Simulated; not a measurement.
# Ga64CN63: the cost of one run

Program: an electronic-structure code. Level of theory: DFT PBE, scalar-relativistic, plane waves, PAW. These are calculated values, not measurements.

## (1) The structure to begin with

The structure is trigonal, space group P3m1 (No. 156). The conventional cell has a = 12.760 Å, b = 12.760 Å, c = 10.378 Å, α = 90.00°, β = 90.00°, γ = 120.00°. Around Ga (site symmetry 3m) lie 3 N at 1.95 Å and 1 C at 1.96 Å. Ga (site symmetry 3m) is surrounded by 4 N at 1.95 to 1.96 Å. Ga (site symmetry 1) is surrounded by 4 N at 1.95 to 1.96 Å. Ga (site symmetry m) is surrounded by 4 N at 1.95 to 1.96 Å. Only part of the 40 independent sites is listed.

The input asks for a charge of -1 e on the cell.

As a file:

```
CELL_PARAMETERS angstrom
12.76000 0.00000 0.00000
-6.38000 11.05048 0.00000
0.00000 0.00000 10.37800
ATOMIC_POSITIONS crystal
Ga 0.08333 0.16667 0.00000
Ga 0.08333 0.16667 0.50000
Ga 0.08333 0.41667 0.00000
Ga 0.08333 0.41667 0.50000
Ga 0.08333 0.66667 0.00000
Ga 0.08333 0.66667 0.50000
Ga 0.08333 0.91667 0.00000
Ga 0.08333 0.91667 0.50000
Ga 0.33333 0.16667 0.00000
Ga 0.33333 0.16667 0.50000
Ga 0.33333 0.41667 0.00000
Ga 0.33333 0.41667 0.50000
Ga 0.33333 0.66667 0.00000
Ga 0.33333 0.66667 0.50000
Ga 0.33333 0.91667 0.00000
Ga 0.33333 0.91667 0.50000
Ga 0.58333 0.16667 0.00000
Ga 0.58333 0.16667 0.50000
Ga 0.58333 0.41667 0.00000
Ga 0.58333 0.41667 0.50000
Ga 0.58333 0.66667 0.00000
Ga 0.58333 0.66667 0.50000
Ga 0.58333 0.91667 0.00000
Ga 0.58333 0.91667 0.50000
Ga 0.83333 0.16667 0.00000
Ga 0.83333 0.16667 0.50000
Ga 0.83333 0.41667 0.00000
Ga 0.83333 0.41667 0.50000
Ga 0.83333 0.66667 0.00000
Ga 0.83333 0.66667 0.50000
Ga 0.83333 0.91667 0.00000
Ga 0.83333 0.91667 0.50000
Ga 0.16667 0.08333 0.25000
Ga 0.16667 0.08333 0.75000
Ga 0.16667 0.33333 0.25000
Ga 0.16667 0.33333 0.75000
Ga 0.16667 0.58333 0.25000
Ga 0.16667 0.58333 0.75000
Ga 0.16667 0.83333 0.25000
Ga 0.16667 0.83333 0.75000
Ga 0.41667 0.08333 0.25000
Ga 0.41667 0.08333 0.75000
Ga 0.41667 0.33333 0.25000
Ga 0.41667 0.33333 0.75000
Ga 0.41667 0.58333 0.25000
Ga 0.41667 0.58333 0.75000
Ga 0.41667 0.83333 0.25000
Ga 0.41667 0.83333 0.75000
Ga 0.66667 0.08333 0.25000
Ga 0.66667 0.08333 0.75000
Ga 0.66667 0.33333 0.25000
Ga 0.66667 0.33333 0.75000
Ga 0.66667 0.58333 0.25000
Ga 0.66667 0.58333 0.75000
Ga 0.66667 0.83333 0.25000
Ga 0.66667 0.83333 0.75000
Ga 0.91667 0.08333 0.25000
Ga 0.91667 0.08333 0.75000
Ga 0.91667 0.33333 0.25000
Ga 0.91667 0.33333 0.75000
Ga 0.91667 0.58333 0.25000
Ga 0.91667 0.58333 0.75000
Ga 0.91667 0.83333 0.25000
Ga 0.91667 0.83333 0.75000
C 0.08333 0.16667 0.18840
N 0.08333 0.16667 0.68840
N 0.08333 0.41667 0.18840
N 0.08333 0.41667 0.68840
N 0.08333 0.66667 0.18840
N 0.08333 0.66667 0.68840
N 0.08333 0.91667 0.18840
N 0.08333 0.91667 0.68840
N 0.33333 0.16667 0.18840
N 0.33333 0.16667 0.68840
N 0.33333 0.41667 0.18840
N 0.33333 0.41667 0.68840
N 0.33333 0.66667 0.18840
N 0.33333 0.66667 0.68840
N 0.33333 0.91667 0.18840
N 0.33333 0.91667 0.68840
N 0.58333 0.16667 0.18840
N 0.58333 0.16667 0.68840
N 0.58333 0.41667 0.18840
N 0.58333 0.41667 0.68840
N 0.58333 0.66667 0.18840
N 0.58333 0.66667 0.68840
N 0.58333 0.91667 0.18840
N 0.58333 0.91667 0.68840
N 0.83333 0.16667 0.18840
N 0.83333 0.16667 0.68840
N 0.83333 0.41667 0.18840
N 0.83333 0.41667 0.68840
N 0.83333 0.66667 0.18840
N 0.83333 0.66667 0.68840
N 0.83333 0.91667 0.18840
N 0.83333 0.91667 0.68840
N 0.16667 0.08333 0.43840
N 0.16667 0.08333 0.93840
N 0.16667 0.33333 0.43840
N 0.16667 0.33333 0.93840
N 0.16667 0.58333 0.43840
N 0.16667 0.58333 0.93840
N 0.16667 0.83333 0.43840
N 0.16667 0.83333 0.93840
N 0.41667 0.08333 0.43840
N 0.41667 0.08333 0.93840
N 0.41667 0.33333 0.43840
N 0.41667 0.33333 0.93840
N 0.41667 0.58333 0.43840
N 0.41667 0.58333 0.93840
N 0.41667 0.83333 0.43840
N 0.41667 0.83333 0.93840
N 0.66667 0.08333 0.43840
N 0.66667 0.08333 0.93840
N 0.66667 0.33333 0.43840
N 0.66667 0.33333 0.93840
N 0.66667 0.58333 0.43840
N 0.66667 0.58333 0.93840
N 0.66667 0.83333 0.43840
N 0.66667 0.83333 0.93840
N 0.91667 0.08333 0.43840
N 0.91667 0.08333 0.93840
N 0.91667 0.33333 0.43840
N 0.91667 0.33333 0.93840
N 0.91667 0.58333 0.43840
N 0.91667 0.58333 0.93840
N 0.91667 0.83333 0.43840
N 0.91667 0.83333 0.93840
```

## (2) Relaxing the atoms: Ga64CN63 defect cell, no spin, charge -1

input.yaml

```yaml
crystal:
  lattice:
    - [12.76, 0.0, 0.0]
    - [-6.38, 11.0504841524, 0.0]
    - [0.0, 0.0, 10.378]
  atoms:
    - { symbol: Ga, position: [0.0833333332, 0.1666666668, 0.0] }
    - { symbol: Ga, position: [0.0833333332, 0.1666666668, 0.5] }
    - { symbol: Ga, position: [0.0833333332, 0.4166666667, 0.0] }
    - { symbol: Ga, position: [0.0833333332, 0.4166666667, 0.5] }
    - { symbol: Ga, position: [0.0833333332, 0.6666666668, 0.0] }
    - { symbol: Ga, position: [0.0833333332, 0.6666666668, 0.5] }
    - { symbol: Ga, position: [0.0833333332, 0.9166666668, 0.0] }
    - { symbol: Ga, position: [0.0833333332, 0.9166666668, 0.5] }
    - { symbol: Ga, position: [0.3333333333, 0.1666666668, 0.0] }
    - { symbol: Ga, position: [0.3333333333, 0.1666666668, 0.5] }
    - { symbol: Ga, position: [0.3333333333, 0.4166666667, 0.0] }
    - { symbol: Ga, position: [0.3333333333, 0.4166666667, 0.5] }
    - { symbol: Ga, position: [0.3333333333, 0.6666666668, 0.0] }
    - { symbol: Ga, position: [0.3333333333, 0.6666666668, 0.5] }
    - { symbol: Ga, position: [0.3333333333, 0.9166666668, 0.0] }
    - { symbol: Ga, position: [0.3333333333, 0.9166666668, 0.5] }
    - { symbol: Ga, position: [0.5833333332, 0.1666666668, 0.0] }
    - { symbol: Ga, position: [0.5833333332, 0.1666666668, 0.5] }
    - { symbol: Ga, position: [0.5833333332, 0.4166666667, 0.0] }
    - { symbol: Ga, position: [0.5833333332, 0.4166666667, 0.5] }
    - { symbol: Ga, position: [0.5833333332, 0.6666666668, 0.0] }
    - { symbol: Ga, position: [0.5833333332, 0.6666666668, 0.5] }
    - { symbol: Ga, position: [0.5833333332, 0.9166666668, 0.0] }
    - { symbol: Ga, position: [0.5833333332, 0.9166666668, 0.5] }
    - { symbol: Ga, position: [0.8333333332, 0.1666666668, 0.0] }
    - { symbol: Ga, position: [0.8333333332, 0.1666666668, 0.5] }
    - { symbol: Ga, position: [0.8333333332, 0.4166666667, 0.0] }
    - { symbol: Ga, position: [0.8333333332, 0.4166666667, 0.5] }
    - { symbol: Ga, position: [0.8333333332, 0.6666666668, 0.0] }
    - { symbol: Ga, position: [0.8333333332, 0.6666666668, 0.5] }
    - { symbol: Ga, position: [0.8333333332, 0.9166666668, 0.0] }
    - { symbol: Ga, position: [0.8333333332, 0.9166666668, 0.5] }
    - { symbol: Ga, position: [0.1666666668, 0.0833333332, 0.25] }
    - { symbol: Ga, position: [0.1666666668, 0.0833333332, 0.75] }
    - { symbol: Ga, position: [0.1666666668, 0.3333333333, 0.25] }
    - { symbol: Ga, position: [0.1666666668, 0.3333333333, 0.75] }
    - { symbol: Ga, position: [0.1666666668, 0.5833333332, 0.25] }
    - { symbol: Ga, position: [0.1666666668, 0.5833333332, 0.75] }
    - { symbol: Ga, position: [0.1666666668, 0.8333333332, 0.25] }
    - { symbol: Ga, position: [0.1666666668, 0.8333333332, 0.75] }
    - { symbol: Ga, position: [0.4166666667, 0.0833333332, 0.25] }
    - { symbol: Ga, position: [0.4166666667, 0.0833333332, 0.75] }
    - { symbol: Ga, position: [0.4166666667, 0.3333333333, 0.25] }
    - { symbol: Ga, position: [0.4166666667, 0.3333333333, 0.75] }
    - { symbol: Ga, position: [0.4166666667, 0.5833333332, 0.25] }
    - { symbol: Ga, position: [0.4166666667, 0.5833333332, 0.75] }
    - { symbol: Ga, position: [0.4166666667, 0.8333333332, 0.25] }
    - { symbol: Ga, position: [0.4166666667, 0.8333333332, 0.75] }
    - { symbol: Ga, position: [0.6666666668, 0.0833333332, 0.25] }
    - { symbol: Ga, position: [0.6666666668, 0.0833333332, 0.75] }
    - { symbol: Ga, position: [0.6666666668, 0.3333333333, 0.25] }
    - { symbol: Ga, position: [0.6666666668, 0.3333333333, 0.75] }
    - { symbol: Ga, position: [0.6666666668, 0.5833333332, 0.25] }
    - { symbol: Ga, position: [0.6666666668, 0.5833333332, 0.75] }
    - { symbol: Ga, position: [0.6666666668, 0.8333333332, 0.25] }
    - { symbol: Ga, position: [0.6666666668, 0.8333333332, 0.75] }
    - { symbol: Ga, position: [0.9166666668, 0.0833333332, 0.25] }
    - { symbol: Ga, position: [0.9166666668, 0.0833333332, 0.75] }
    - { symbol: Ga, position: [0.9166666668, 0.3333333333, 0.25] }
    - { symbol: Ga, position: [0.9166666668, 0.3333333333, 0.75] }
    - { symbol: Ga, position: [0.9166666668, 0.5833333332, 0.25] }
    - { symbol: Ga, position: [0.9166666668, 0.5833333332, 0.75] }
    - { symbol: Ga, position: [0.9166666668, 0.8333333332, 0.25] }
    - { symbol: Ga, position: [0.9166666668, 0.8333333332, 0.75] }
    - { symbol: C, position: [0.0833333332, 0.1666666668, 0.1884] }
    - { symbol: "N", position: [0.0833333332, 0.1666666668, 0.6884] }
    - { symbol: "N", position: [0.0833333332, 0.4166666667, 0.1884] }
    - { symbol: "N", position: [0.0833333332, 0.4166666667, 0.6884] }
    - { symbol: "N", position: [0.0833333332, 0.6666666668, 0.1884] }
    - { symbol: "N", position: [0.0833333332, 0.6666666668, 0.6884] }
    - { symbol: "N", position: [0.0833333332, 0.9166666668, 0.1884] }
    - { symbol: "N", position: [0.0833333332, 0.9166666668, 0.6884] }
    - { symbol: "N", position: [0.3333333333, 0.1666666668, 0.1884] }
    - { symbol: "N", position: [0.3333333333, 0.1666666668, 0.6884] }
    - { symbol: "N", position: [0.3333333333, 0.4166666667, 0.1884] }
    - { symbol: "N", position: [0.3333333333, 0.4166666667, 0.6884] }
    - { symbol: "N", position: [0.3333333333, 0.6666666668, 0.1884] }
    - { symbol: "N", position: [0.3333333333, 0.6666666668, 0.6884] }
    - { symbol: "N", position: [0.3333333333, 0.9166666668, 0.1884] }
    - { symbol: "N", position: [0.3333333333, 0.9166666668, 0.6884] }
    - { symbol: "N", position: [0.5833333332, 0.1666666668, 0.1884] }
    - { symbol: "N", position: [0.5833333332, 0.1666666668, 0.6884] }
    - { symbol: "N", position: [0.5833333332, 0.4166666667, 0.1884] }
    - { symbol: "N", position: [0.5833333332, 0.4166666667, 0.6884] }
    - { symbol: "N", position: [0.5833333332, 0.6666666668, 0.1884] }
    - { symbol: "N", position: [0.5833333332, 0.6666666668, 0.6884] }
    - { symbol: "N", position: [0.5833333332, 0.9166666668, 0.1884] }
    - { symbol: "N", position: [0.5833333332, 0.9166666668, 0.6884] }
    - { symbol: "N", position: [0.8333333332, 0.1666666668, 0.1884] }
    - { symbol: "N", position: [0.8333333332, 0.1666666668, 0.6884] }
    - { symbol: "N", position: [0.8333333332, 0.4166666667, 0.1884] }
    - { symbol: "N", position: [0.8333333332, 0.4166666667, 0.6884] }
    - { symbol: "N", position: [0.8333333332, 0.6666666668, 0.1884] }
    - { symbol: "N", position: [0.8333333332, 0.6666666668, 0.6884] }
    - { symbol: "N", position: [0.8333333332, 0.9166666668, 0.1884] }
    - { symbol: "N", position: [0.8333333332, 0.9166666668, 0.6884] }
    - { symbol: "N", position: [0.1666666668, 0.0833333332, 0.4384] }
    - { symbol: "N", position: [0.1666666668, 0.0833333332, 0.9384] }
    - { symbol: "N", position: [0.1666666668, 0.3333333333, 0.4384] }
    - { symbol: "N", position: [0.1666666668, 0.3333333333, 0.9384] }
    - { symbol: "N", position: [0.1666666668, 0.5833333332, 0.4384] }
    - { symbol: "N", position: [0.1666666668, 0.5833333332, 0.9384] }
    - { symbol: "N", position: [0.1666666668, 0.8333333332, 0.4384] }
    - { symbol: "N", position: [0.1666666668, 0.8333333332, 0.9384] }
    - { symbol: "N", position: [0.4166666667, 0.0833333332, 0.4384] }
    - { symbol: "N", position: [0.4166666667, 0.0833333332, 0.9384] }
    - { symbol: "N", position: [0.4166666667, 0.3333333333, 0.4384] }
    - { symbol: "N", position: [0.4166666667, 0.3333333333, 0.9384] }
    - { symbol: "N", position: [0.4166666667, 0.5833333332, 0.4384] }
    - { symbol: "N", position: [0.4166666667, 0.5833333332, 0.9384] }
    - { symbol: "N", position: [0.4166666667, 0.8333333332, 0.4384] }
    - { symbol: "N", position: [0.4166666667, 0.8333333332, 0.9384] }
    - { symbol: "N", position: [0.6666666668, 0.0833333332, 0.4384] }
    - { symbol: "N", position: [0.6666666668, 0.0833333332, 0.9384] }
    - { symbol: "N", position: [0.6666666668, 0.3333333333, 0.4384] }
    - { symbol: "N", position: [0.6666666668, 0.3333333333, 0.9384] }
    - { symbol: "N", position: [0.6666666668, 0.5833333332, 0.4384] }
    - { symbol: "N", position: [0.6666666668, 0.5833333332, 0.9384] }
    - { symbol: "N", position: [0.6666666668, 0.8333333332, 0.4384] }
    - { symbol: "N", position: [0.6666666668, 0.8333333332, 0.9384] }
    - { symbol: "N", position: [0.9166666668, 0.0833333332, 0.4384] }
    - { symbol: "N", position: [0.9166666668, 0.0833333332, 0.9384] }
    - { symbol: "N", position: [0.9166666668, 0.3333333333, 0.4384] }
    - { symbol: "N", position: [0.9166666668, 0.3333333333, 0.9384] }
    - { symbol: "N", position: [0.9166666668, 0.5833333332, 0.4384] }
    - { symbol: "N", position: [0.9166666668, 0.5833333332, 0.9384] }
    - { symbol: "N", position: [0.9166666668, 0.8333333332, 0.4384] }
    - { symbol: "N", position: [0.9166666668, 0.8333333332, 0.9384] }
total_charge: -1
scf:
  occupations: { method: fixed }
output:
  forces: true
  stress: false
  eigenvalues: true
  charged_corrections: { epsilon: 10.0 }
hamiltonian:
  xc: pbe
kpoints:
  mp_grid: { grid: [1, 1, 1] }
basis:
  ecutwfc: 450
relax:
  f_tol: 0.02
  max_steps: 40
```

The run is started by

```sh
$ dft run input.yaml --threads 8 --pin off --max-ram 24576MiB --backend cpu --events-out ev --progress --plain --runs-dir out
```

Q: Estimate wall time and peak memory on 8 threads of Intel Xeon Platinum 8259CL at 2.50GHz (Skylake/Cascade Lake), shared host.

About 72 s, with a peak of 3 GiB.
